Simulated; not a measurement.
Working through energies of removing a hydrogen of BFH3NSi, SMILES FB1N[SiH2]1

With the program's Python interface.

Typed at the interpreter:
```pycon
>>> import dft as az
>>> def single_point(molecule, charge=0, unpaired=0):
...     calc = molecule.calculation().basis(gaussian="6-31G*").functional("r2scan")
...     if charge:
...         calc = calc.charge(charge)
...     if unpaired:
...         calc = calc.spin("collinear", total=unpaired)
...     return calc.run(threads=1, backend="cpu").report["free_energy_ev"]
...
>>> GEOMETRY = """
... F    -1.11220   -2.21420    0.77120
... B    -0.36760   -1.04150    0.34330
... N     0.71800   -0.45720   -0.55230
... Si   -0.18190    0.90820   -0.14760
... H     1.60310   -0.40040    0.04680
... H    -1.05570    1.33590   -1.30470
... H     0.45770    1.80120    0.79760
... """
>>> def without(molecule, index):
...     rest = az.Crystal.molecule()
...     for i, site in enumerate(molecule.cartesian_sites):
...         if i != index:
...             rest = rest.atom(site.symbol, site.position_ang)
...     return rest
...
>>> geometry = az.Crystal.molecule()
>>> for line in GEOMETRY.strip().splitlines():
...     symbol, *xyz = line.split()
...     geometry = geometry.atom(symbol, [float(v) for v in xyz])
...
>>> whole = single_point(geometry, 0)
>>> hydrogen = single_point(az.Crystal.molecule().atom("H", (0, 0, 0)), 0, 1)
>>> print(f"E(molecule) = {whole:.5f} eV, E(H) = {hydrogen:.5f} eV")
E(molecule) = -12804.98599 eV, E(H) = -13.55744 eV
>>> for index in [4, 6]:
...     radical = single_point(without(geometry, index), 0, 1)
...     print(f"H{index}: homolysis {96.485332 * (radical + hydrogen - whole):.1f} kJ/mol")
...
H4: homolysis 283.1 kJ/mol
H6: homolysis 360.3 kJ/mol
```

What to keep in mind:
- Total energies depend on the basis set; only differences at equal settings carry meaning.
- The geometry is a force-field or estimated start, not a minimum of this method, and the basis set is short of its limit. All parts are taken at fixed geometry, without zero-point energy.
- Timing: 19 s on 1 thread of Arm Neoverse V2, on a shared host, peak memory 0.23 GiB.
